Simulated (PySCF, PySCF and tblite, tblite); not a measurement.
# C4H4F2Se: conformers and averaged spectra, part 2 of 4

PySCF and tblite. Atoms count from 0. Earlier steps stand in the parts before.

## 6. Shieldings, conformer 3: PBE0/pcSseg-1

The job: settings as JSON, then the geometry in Å.

```
{"job": {"xc": "PBE0", "basis": "pcSseg-1", "kind": "nmr", "pop": false}, "charge": 0, "multiplicity": 1}
C      2.186838     0.201789     0.647891
C      1.112617    -0.282859     0.440844
C     -0.194638    -0.878152     0.195553
F     -0.830445    -1.128012     1.374497
F     -0.044098    -2.106654    -0.394034
C     -1.082368    -0.017499    -0.696664
Se    -1.482619     1.727960     0.110448
H      3.129380     0.628367     0.826739
H     -0.606601     0.125628    -1.667615
H     -2.042502    -0.522085    -0.826770
H     -0.140140     2.254188    -0.036852
```

Output:

```text
coarse grid: 48544 points
cycle   1  E = -2754.9275213669  dE = -3.589e-02  |g| = 9.919e-01  |ddm| = 3.291e+00
cycle   2  E = -2754.8342774725  dE =  9.324e-02  |g| = 1.166e+00  |ddm| = 1.263e+00
cycle   3  E = -2755.0267278675  dE = -1.925e-01  |g| = 2.602e-01  |ddm| = 8.402e-01
cycle   4  E = -2755.0354339106  dE = -8.706e-03  |g| = 1.335e-01  |ddm| = 2.326e-01
cycle   5  E = -2755.0395158724  dE = -4.082e-03  |g| = 3.305e-02  |ddm| = 1.003e-01
cycle   6  E = -2755.0397271976  dE = -2.113e-04  |g| = 5.190e-03  |ddm| = 2.427e-02
cycle   7  E = -2755.0397330939  dE = -5.896e-06  |g| = 1.493e-03  |ddm| = 6.059e-03
final grid: 102608 points
cycle   8  E = -2755.0397501600  dE =  4.358e-07  |g| = 2.052e-03  |ddm| = 3.925e-03
cycle   9  E = -2755.0397490501  dE =  1.110e-06  |g| = 2.964e-03  |ddm| = 4.573e-03
cycle  10  E = -2755.0397512441  dE = -2.194e-06  |g| = 1.810e-04  |ddm| = 2.633e-03
cycle  11  E = -2755.0397512496  dE = -5.494e-09  |g| = 6.173e-05  |ddm| = 1.521e-04
cycle  12  E = -2755.0397512504  dE = -8.417e-10  |g| = 1.344e-05  |ddm| = 4.657e-05
converged SCF energy = -2755.0397512504

GIAO shielding tensors (ppm)
atom      isotropic    diamagn.    paramagn.     s11        s22        s33       span
  0 C      100.977     256.493    -155.516     32.177     37.387    233.367    201.190
  1 C      106.448     264.332    -157.884      9.829     10.719    298.796    288.967
  2 C       67.091     234.551    -167.460     48.018     70.005     83.250     35.232
  3 F      276.930     472.108    -195.178    166.915    310.672    353.202    186.288
  4 F      267.861     471.454    -203.593    160.787    304.489    338.307    177.520
  5 C      148.753     249.469    -100.715    124.742    146.876    174.642     49.899
  6 Se    1832.528    2996.989   -1164.461   1484.238   1666.034   2347.313    863.075
  7 H       29.412      33.366      -3.954     24.369     24.915     38.952     14.582
  8 H       28.579      29.026      -0.447     22.302     27.895     35.539     13.238
  9 H       28.967      29.045      -0.078     22.965     28.177     35.758     12.793
 10 H       29.240      29.189       0.051     19.783     26.577     41.362     21.579
```

It took 18 s on 1 thread of Arm Neoverse V1, shared host; peak memory 0.83 GiB.

Key values: HOMO -6.93 eV, LUMO -0.32 eV; dipole 2.50 D.

## 7. Shieldings, conformer 4: PBE0/pcSseg-1

The job: settings as JSON, then the geometry in Å.

```
{"job": {"xc": "PBE0", "basis": "pcSseg-1", "kind": "nmr", "pop": false}, "charge": 0, "multiplicity": 1}
C      2.235813     1.043413    -0.066898
C      1.395513     0.193602    -0.013756
C      0.372138    -0.841728     0.035410
F      0.680938    -1.769233     0.993137
F      0.352834    -1.538757    -1.140143
C     -1.016282    -0.283124     0.308044
Se    -1.534798     0.850201    -1.223672
H      2.967793     1.794542    -0.109977
H     -1.722948    -1.110440     0.400773
H     -1.001128     0.316094     1.218728
H     -2.724449     1.348101    -0.560989
```

Output:

```text
coarse grid: 48544 points
cycle   1  E = -2754.9234619550  dE = -3.238e-02  |g| = 9.924e-01  |ddm| = 3.292e+00
cycle   2  E = -2754.8311833297  dE =  9.228e-02  |g| = 1.164e+00  |ddm| = 1.270e+00
cycle   3  E = -2755.0227396267  dE = -1.916e-01  |g| = 2.654e-01  |ddm| = 8.354e-01
cycle   4  E = -2755.0320428813  dE = -9.303e-03  |g| = 1.353e-01  |ddm| = 2.402e-01
cycle   5  E = -2755.0362606880  dE = -4.218e-03  |g| = 3.331e-02  |ddm| = 1.018e-01
cycle   6  E = -2755.0364767247  dE = -2.160e-04  |g| = 5.089e-03  |ddm| = 2.481e-02
cycle   7  E = -2755.0364824875  dE = -5.763e-06  |g| = 1.557e-03  |ddm| = 5.786e-03
final grid: 102608 points
cycle   8  E = -2755.0364716670  dE =  5.187e-07  |g| = 2.130e-03  |ddm| = 3.813e-03
cycle   9  E = -2755.0364704582  dE =  1.209e-06  |g| = 3.074e-03  |ddm| = 4.749e-03
cycle  10  E = -2755.0364728528  dE = -2.395e-06  |g| = 1.958e-04  |ddm| = 2.742e-03
cycle  11  E = -2755.0364728587  dE = -5.893e-09  |g| = 5.263e-05  |ddm| = 1.491e-04
cycle  12  E = -2755.0364728593  dE = -5.957e-10  |g| = 1.289e-05  |ddm| = 3.922e-05
converged SCF energy = -2755.0364728593

GIAO shielding tensors (ppm)
atom      isotropic    diamagn.    paramagn.     s11        s22        s33       span
  0 C      100.583     256.463    -155.879     32.605     36.926    232.219    199.614
  1 C      106.753     263.353    -156.600      9.030     11.788    299.440    290.409
  2 C       68.334     233.751    -165.416     48.693     70.759     85.551     36.858
  3 F      267.622     470.833    -203.211    156.032    307.503    339.331    183.299
  4 F      271.730     472.528    -200.798    156.547    313.098    345.545    188.999
  5 C      149.303     249.960    -100.657    123.710    149.834    174.366     50.656
  6 Se    1846.918    2996.769   -1149.851   1438.372   1707.509   2394.872    956.500
  7 H       29.381      33.243      -3.862     24.450     24.891     38.802     14.352
  8 H       28.152      29.297      -1.145     21.854     27.803     34.798     12.944
  9 H       28.665      29.390      -0.725     23.004     27.642     35.348     12.343
 10 H       29.658      28.911       0.747     20.129     25.432     43.414     23.284
```

Run time: 18 s. Hardware: 1 thread of Arm Neoverse V1, shared host; peak memory 0.83 GiB.

Key values: HOMO -6.80 eV, LUMO -0.24 eV; dipole 2.53 D.

## 8. Shieldings, conformer 5: PBE0/pcSseg-1

The job: settings as JSON, then the geometry in Å.

```
{"job": {"xc": "PBE0", "basis": "pcSseg-1", "kind": "nmr", "pop": false}, "charge": 0, "multiplicity": 1}
C     -2.603491     0.721335     0.003913
C     -1.553620     0.162913    -0.126468
C     -0.280246    -0.527072    -0.292620
F      0.015717    -0.668253    -1.618738
F     -0.365001    -1.804853     0.182911
C      0.856013     0.199171     0.405433
Se     2.513906    -0.840630     0.097957
H     -3.521309     1.217140     0.122651
H      0.966380     1.197567    -0.019419
H      0.651646     0.253878     1.475349
H      3.325431     0.091474     0.858166
```

Output:

```text
coarse grid: 48544 points
cycle   1  E = -2754.9219970338  dE = -2.908e-02  |g| = 9.928e-01  |ddm| = 3.286e+00
cycle   2  E = -2754.8284084656  dE =  9.359e-02  |g| = 1.169e+00  |ddm| = 1.319e+00
cycle   3  E = -2755.0224783232  dE = -1.941e-01  |g| = 2.650e-01  |ddm| = 8.767e-01
cycle   4  E = -2755.0317148998  dE = -9.237e-03  |g| = 1.328e-01  |ddm| = 2.374e-01
cycle   5  E = -2755.0357564028  dE = -4.042e-03  |g| = 3.364e-02  |ddm| = 9.968e-02
cycle   6  E = -2755.0359773406  dE = -2.209e-04  |g| = 5.300e-03  |ddm| = 2.490e-02
cycle   7  E = -2755.0359835797  dE = -6.239e-06  |g| = 1.708e-03  |ddm| = 6.587e-03
final grid: 102608 points
cycle   8  E = -2755.0359271841  dE =  6.922e-07  |g| = 2.419e-03  |ddm| = 4.414e-03
cycle   9  E = -2755.0359256016  dE =  1.582e-06  |g| = 3.547e-03  |ddm| = 5.371e-03
cycle  10  E = -2755.0359287125  dE = -3.111e-06  |g| = 2.091e-04  |ddm| = 3.047e-03
cycle  11  E = -2755.0359287211  dE = -8.616e-09  |g| = 6.286e-05  |ddm| = 2.118e-04
cycle  12  E = -2755.0359287219  dE = -8.167e-10  |g| = 1.647e-05  |ddm| = 4.694e-05
converged SCF energy = -2755.0359287219

GIAO shielding tensors (ppm)
atom      isotropic    diamagn.    paramagn.     s11        s22        s33       span
  0 C      101.871     256.857    -154.986     35.863     36.617    233.133    197.270
  1 C      106.733     256.579    -149.846      8.040      9.591    302.569    294.530
  2 C       70.600     235.792    -165.192     53.415     69.612     88.773     35.358
  3 F      272.899     473.616    -200.717    155.052    321.157    342.488    187.436
  4 F      272.946     473.372    -200.426    155.043    321.179    342.615    187.572
  5 C      147.635     249.385    -101.751    121.904    147.570    173.430     51.526
  6 Se    1860.820    2995.612   -1134.791   1459.142   1725.358   2397.960    938.817
  7 H       29.437      33.061      -3.624     24.729     24.762     38.820     14.091
  8 H       28.353      29.407      -1.055     21.996     28.335     34.728     12.732
  9 H       28.353      29.307      -0.954     21.996     28.334     34.729     12.732
 10 H       29.855      28.471       1.384     20.239     25.839     43.487     23.248
```

Wall time 18 s (1 thread of Arm Neoverse V1, shared host); peak memory 0.83 GiB.

Key values: HOMO -6.70 eV, LUMO -0.36 eV; dipole 3.51 D.

## 9. Couplings, conformer 1: B3LYP/6-31G*+pcJ-1

The job: settings as JSON, then the geometry in Å.

```
{"job": {"xc": "B3LYP", "basis": {"default": "6-31G*", "H": "pcJ-1", "F": "pcJ-1"}, "nuclei": ["H", "F", "P", "Si", "B"], "kind": "j"}, "charge": 0, "multiplicity": 1}
C     -1.977177     1.359852     0.383795
C     -1.221907     0.434752     0.316297
C     -0.298961    -0.687385     0.236071
F     -0.974572    -1.839927    -0.059422
F      0.272238    -0.920749     1.458893
C      0.801247    -0.478443    -0.796259
Se     1.926660     1.063690    -0.331046
H     -2.636521     2.174915     0.436387
H      1.421899    -1.375149    -0.853039
H      0.358642    -0.271133    -1.771513
H      2.333876     0.542249     0.953872
```

Output:

```text
coarse grid: 48544 points
cycle   1  E = -2755.6109463497  dE =  7.075e-02  |g| = 8.077e-01  |ddm| = 3.453e+00
cycle   2  E = -2755.4791839133  dE =  1.318e-01  |g| = 1.238e+00  |ddm| = 1.446e+00
cycle   3  E = -2755.7166286447  dE = -2.374e-01  |g| = 1.865e-01  |ddm| = 8.766e-01
cycle   4  E = -2755.7227900580  dE = -6.161e-03  |g| = 1.014e-01  |ddm| = 2.250e-01
cycle   5  E = -2755.7252597485  dE = -2.470e-03  |g| = 2.347e-02  |ddm| = 8.677e-02
cycle   6  E = -2755.7253775723  dE = -1.178e-04  |g| = 5.615e-03  |ddm| = 2.348e-02
cycle   7  E = -2755.7253847066  dE = -7.134e-06  |g| = 1.280e-03  |ddm| = 6.200e-03
final grid: 102608 points
cycle   8  E = -2755.7253346725  dE =  3.907e-07  |g| = 1.809e-03  |ddm| = 4.140e-03
cycle   9  E = -2755.7253333104  dE =  1.362e-06  |g| = 2.890e-03  |ddm| = 4.850e-03
cycle  10  E = -2755.7253355095  dE = -2.199e-06  |g| = 5.044e-04  |ddm| = 3.001e-03
cycle  11  E = -2755.7253355705  dE = -6.102e-08  |g| = 7.661e-05  |ddm| = 4.271e-04
cycle  12  E = -2755.7253355720  dE = -1.492e-09  |g| = 1.189e-05  |ddm| = 7.225e-05
cycle  13  E = -2755.7253355721  dE = -2.683e-11  |g| = 3.896e-06  |ddm| = 9.588e-06
converged SCF energy = -2755.7253355721

Indirect spin-spin couplings (Hz)
  i      j    bonds     total        FC       PSO       DSO        SD
  3 F    4 F    2    257.618    56.632   113.885    -0.076    87.177
  3 F    7 H    4     -5.885    -5.425     0.099    -1.134     0.576
  3 F    8 H    3      7.759     7.590     0.055     0.558    -0.443
  3 F    9 H    3      1.194    -0.158     1.354     0.254    -0.255
  3 F   10 H    4     -1.144    -0.675     0.368    -0.874     0.037
  4 F    7 H    4     -5.962    -5.483     0.029    -1.084     0.577
  4 F    8 H    3      5.884     5.342     0.413     0.524    -0.395
  4 F    9 H    3     25.679    27.224     0.239    -1.743    -0.042
  4 F   10 H    4      1.332    -0.356    -1.182     2.792     0.078
  7 H    8 H    5     -1.114    -0.605     0.921    -1.430         -
  7 H    9 H    5     -0.358    -0.156     0.383    -0.584         -
  7 H   10 H    6     -0.516     0.005     0.450    -0.971         -
  8 H    9 H    2    -13.110   -13.621     1.626    -1.115         -
  8 H   10 H    3      3.383     3.036    -0.180     0.527         -
  9 H   10 H    3     11.838    14.237     1.371    -3.770         -
```

Wall time 33 s (1 thread of Arm Neoverse V1, shared host); peak memory 0.87 GiB.

This run: HOMO -6.53 eV, LUMO -0.31 eV; dipole 1.52 D.

## 10. Couplings, conformer 2: B3LYP/6-31G*+pcJ-1

The job: settings as JSON, then the geometry in Å.

```
{"job": {"xc": "B3LYP", "basis": {"default": "6-31G*", "H": "pcJ-1", "F": "pcJ-1"}, "nuclei": ["H", "F", "P", "Si", "B"], "kind": "j"}, "charge": 0, "multiplicity": 1}
C     -2.633887     0.192899     0.197992
C     -1.488744     0.106004    -0.137304
C     -0.094951    -0.001430    -0.550696
F      0.317013     1.166669    -1.135763
F      0.042858    -0.946827    -1.520608
C      0.809828    -0.320307     0.630594
Se     2.693858    -0.479681     0.072839
H     -3.637802     0.266631     0.496280
H      0.717395     0.463953     1.383514
H      0.525440    -1.282188     1.059316
H      2.754417     0.836948    -0.522128
```

Output:

```text
coarse grid: 48544 points
cycle   1  E = -2755.6099761454  dE =  7.379e-02  |g| = 8.084e-01  |ddm| = 3.564e+00
cycle   2  E = -2755.4751423614  dE =  1.348e-01  |g| = 1.248e+00  |ddm| = 1.420e+00
cycle   3  E = -2755.7166485714  dE = -2.415e-01  |g| = 1.842e-01  |ddm| = 8.611e-01
cycle   4  E = -2755.7225277795  dE = -5.879e-03  |g| = 1.023e-01  |ddm| = 2.201e-01
cycle   5  E = -2755.7250528791  dE = -2.525e-03  |g| = 2.336e-02  |ddm| = 8.988e-02
cycle   6  E = -2755.7251673321  dE = -1.145e-04  |g| = 5.968e-03  |ddm| = 2.339e-02
cycle   7  E = -2755.7251759880  dE = -8.656e-06  |g| = 1.412e-03  |ddm| = 7.641e-03
final grid: 102608 points
cycle   8  E = -2755.7252007348  dE =  4.713e-07  |g| = 1.990e-03  |ddm| = 4.002e-03
cycle   9  E = -2755.7251992691  dE =  1.466e-06  |g| = 3.083e-03  |ddm| = 5.842e-03
cycle  10  E = -2755.7252017253  dE = -2.456e-06  |g| = 4.770e-04  |ddm| = 3.613e-03
cycle  11  E = -2755.7252017785  dE = -5.312e-08  |g| = 8.000e-05  |ddm| = 3.914e-04
cycle  12  E = -2755.7252017801  dE = -1.666e-09  |g| = 1.512e-05  |ddm| = 7.588e-05
cycle  13  E = -2755.7252017802  dE = -3.729e-11  |g| = 3.725e-06  |ddm| = 1.150e-05
converged SCF energy = -2755.7252017802

Indirect spin-spin couplings (Hz)
  i      j    bonds     total        FC       PSO       DSO        SD
  3 F    4 F    2    254.445    48.643   116.206     0.098    89.498
  3 F    7 H    4     -5.627    -5.190     0.062    -1.082     0.583
  3 F    8 H    3      1.964     0.297     1.528     0.479    -0.340
  3 F    9 H    3     25.265    26.915     0.163    -1.747    -0.065
  3 F   10 H    4      0.557    -0.938    -1.618     2.914     0.199
  4 F    7 H    4     -5.348    -4.928     0.073    -1.090     0.598
  4 F    8 H    3     21.877    23.520     0.208    -1.763    -0.088
  4 F    9 H    3      1.095    -0.564     1.460     0.492    -0.293
  4 F   10 H    4     -0.468    -0.525     0.391    -0.155    -0.178
  7 H    8 H    5     -0.338    -0.171     0.388    -0.555         -
  7 H    9 H    5     -0.338    -0.172     0.397    -0.562         -
  7 H   10 H    6     -0.238     0.012     0.547    -0.797         -
  8 H    9 H    2    -13.831   -14.369     1.697    -1.159         -
  8 H   10 H    3      2.477     2.210    -0.122     0.389         -
  9 H   10 H    3     11.030    13.410     1.362    -3.743         -
```

It took 33 s on 1 thread of Arm Neoverse V1, shared host; peak memory 0.87 GiB.

This run: HOMO -6.43 eV, LUMO -0.44 eV; dipole 3.00 D.

## 11. Couplings, conformer 3: B3LYP/6-31G*+pcJ-1

The job: settings as JSON, then the geometry in Å.

```
{"job": {"xc": "B3LYP", "basis": {"default": "6-31G*", "H": "pcJ-1", "F": "pcJ-1"}, "nuclei": ["H", "F", "P", "Si", "B"], "kind": "j"}, "charge": 0, "multiplicity": 1}
C      2.186838     0.201789     0.647891
C      1.112617    -0.282859     0.440844
C     -0.194638    -0.878152     0.195553
F     -0.830445    -1.128012     1.374497
F     -0.044098    -2.106654    -0.394034
C     -1.082368    -0.017499    -0.696664
Se    -1.482619     1.727960     0.110448
H      3.129380     0.628367     0.826739
H     -0.606601     0.125628    -1.667615
H     -2.042502    -0.522085    -0.826770
H     -0.140140     2.254188    -0.036852
```

Output:

```text
coarse grid: 48544 points
cycle   1  E = -2755.6101412320  dE =  6.901e-02  |g| = 8.087e-01  |ddm| = 3.455e+00
cycle   2  E = -2755.4786258908  dE =  1.315e-01  |g| = 1.243e+00  |ddm| = 1.438e+00
cycle   3  E = -2755.7173483696  dE = -2.387e-01  |g| = 1.778e-01  |ddm| = 8.676e-01
cycle   4  E = -2755.7226435363  dE = -5.295e-03  |g| = 1.019e-01  |ddm| = 2.169e-01
cycle   5  E = -2755.7251444948  dE = -2.501e-03  |g| = 2.367e-02  |ddm| = 8.727e-02
cycle   6  E = -2755.7252635379  dE = -1.190e-04  |g| = 5.491e-03  |ddm| = 2.202e-02
cycle   7  E = -2755.7252703025  dE = -6.765e-06  |g| = 1.342e-03  |ddm| = 6.020e-03
final grid: 102608 points
cycle   8  E = -2755.7252585859  dE =  4.439e-07  |g| = 1.922e-03  |ddm| = 3.847e-03
cycle   9  E = -2755.7252571450  dE =  1.441e-06  |g| = 3.014e-03  |ddm| = 5.074e-03
cycle  10  E = -2755.7252595393  dE = -2.394e-06  |g| = 4.458e-04  |ddm| = 3.126e-03
cycle  11  E = -2755.7252595864  dE = -4.716e-08  |g| = 7.711e-05  |ddm| = 3.773e-04
cycle  12  E = -2755.7252595880  dE = -1.531e-09  |g| = 1.225e-05  |ddm| = 7.101e-05
cycle  13  E = -2755.7252595880  dE = -2.274e-11  |g| = 3.812e-06  |ddm| = 9.145e-06
converged SCF energy = -2755.7252595880

Indirect spin-spin couplings (Hz)
  i      j    bonds     total        FC       PSO       DSO        SD
  3 F    4 F    2    255.824    50.706   117.005    -0.117    88.229
  3 F    7 H    4     -5.558    -5.077     0.035    -1.092     0.576
  3 F    8 H    3     24.014    25.553     0.297    -1.754    -0.083
  3 F    9 H    3      6.990     6.537     0.231     0.648    -0.425
  3 F   10 H    4     -0.501    -0.377     0.940    -0.883    -0.182
  4 F    7 H    4     -5.640    -5.191     0.099    -1.127     0.579
  4 F    8 H    3      1.918     0.617     1.251     0.381    -0.331
  4 F    9 H    3      7.329     7.088     0.177     0.501    -0.437
  4 F   10 H    4     -1.530    -1.058     0.462    -0.931    -0.004
  7 H    8 H    5     -0.301    -0.080     0.412    -0.633         -
  7 H    9 H    5     -1.107    -0.593     0.922    -1.435         -
  7 H   10 H    6      0.745    -0.012    -0.145     0.902         -
  8 H    9 H    2    -13.574   -14.095     1.607    -1.085         -
  8 H   10 H    3      5.377     4.723    -0.287     0.941         -
  9 H   10 H    3     11.627    14.035     1.323    -3.731         -
```

It took 30 s on 1 thread of Arm Neoverse V1, shared host; peak memory 0.87 GiB.

In short: HOMO -6.57 eV, LUMO -0.41 eV; dipole 2.53 D.

## 12. Couplings, conformer 4: B3LYP/6-31G*+pcJ-1

The job: settings as JSON, then the geometry in Å.

```
{"job": {"xc": "B3LYP", "basis": {"default": "6-31G*", "H": "pcJ-1", "F": "pcJ-1"}, "nuclei": ["H", "F", "P", "Si", "B"], "kind": "j"}, "charge": 0, "multiplicity": 1}
C      2.235813     1.043413    -0.066898
C      1.395513     0.193602    -0.013756
C      0.372138    -0.841728     0.035410
F      0.680938    -1.769233     0.993137
F      0.352834    -1.538757    -1.140143
C     -1.016282    -0.283124     0.308044
Se    -1.534798     0.850201    -1.223672
H      2.967793     1.794542    -0.109977
H     -1.722948    -1.110440     0.400773
H     -1.001128     0.316094     1.218728
H     -2.724449     1.348101    -0.560989
```

Output:

```text
coarse grid: 48544 points
cycle   1  E = -2755.6064641835  dE =  7.204e-02  |g| = 8.093e-01  |ddm| = 3.459e+00
cycle   2  E = -2755.4764752470  dE =  1.300e-01  |g| = 1.239e+00  |ddm| = 1.462e+00
cycle   3  E = -2755.7138212980  dE = -2.373e-01  |g| = 1.844e-01  |ddm| = 8.729e-01
cycle   4  E = -2755.7197863604  dE = -5.965e-03  |g| = 1.010e-01  |ddm| = 2.232e-01
cycle   5  E = -2755.7222219836  dE = -2.436e-03  |g| = 2.457e-02  |ddm| = 8.723e-02
cycle   6  E = -2755.7223529635  dE = -1.310e-04  |g| = 5.358e-03  |ddm| = 2.320e-02
cycle   7  E = -2755.7223591875  dE = -6.224e-06  |g| = 1.368e-03  |ddm| = 5.900e-03
final grid: 102608 points
cycle   8  E = -2755.7223627128  dE =  5.415e-07  |g| = 1.998e-03  |ddm| = 3.652e-03
cycle   9  E = -2755.7223611052  dE =  1.608e-06  |g| = 3.178e-03  |ddm| = 5.448e-03
cycle  10  E = -2755.7223637517  dE = -2.646e-06  |g| = 4.613e-04  |ddm| = 3.350e-03
cycle  11  E = -2755.7223638019  dE = -5.019e-08  |g| = 8.040e-05  |ddm| = 3.887e-04
cycle  12  E = -2755.7223638035  dE = -1.594e-09  |g| = 1.216e-05  |ddm| = 6.878e-05
cycle  13  E = -2755.7223638035  dE = -1.728e-11  |g| = 3.581e-06  |ddm| = 9.247e-06
converged SCF energy = -2755.7223638035

Indirect spin-spin couplings (Hz)
  i      j    bonds     total        FC       PSO       DSO        SD
  3 F    4 F    2    265.202    53.280   121.999    -0.074    89.998
  3 F    7 H    4     -6.005    -5.491     0.053    -1.135     0.569
  3 F    8 H    3      9.170     9.013     0.045     0.569    -0.458
  3 F    9 H    3      1.377    -0.116     1.517     0.205    -0.229
  3 F   10 H    4     -1.245    -0.257     0.544    -1.526    -0.006
  4 F    7 H    4     -6.267    -5.690    -0.071    -1.080     0.574
  4 F    8 H    3      3.218     2.885     0.198     0.522    -0.387
  4 F    9 H    3     28.195    29.891     0.137    -1.760    -0.074
  4 F   10 H    4      2.872     4.949     0.818    -2.826    -0.069
  7 H    8 H    5     -1.075    -0.562     0.923    -1.435         -
  7 H    9 H    5     -0.391    -0.184     0.377    -0.583         -
  7 H   10 H    6     -1.074    -0.173     0.470    -1.371         -
  8 H    9 H    2    -10.063   -10.501     1.670    -1.232         -
  8 H   10 H    3      1.365     1.140    -0.015     0.240         -
  9 H   10 H    3      5.556     4.777    -0.261     1.040         -
```

Wall time 31 s (1 thread of Arm Neoverse V1, shared host); peak memory 0.87 GiB.

In short: HOMO -6.46 eV, LUMO -0.30 eV; dipole 2.54 D.

[end of part 2 of 4]
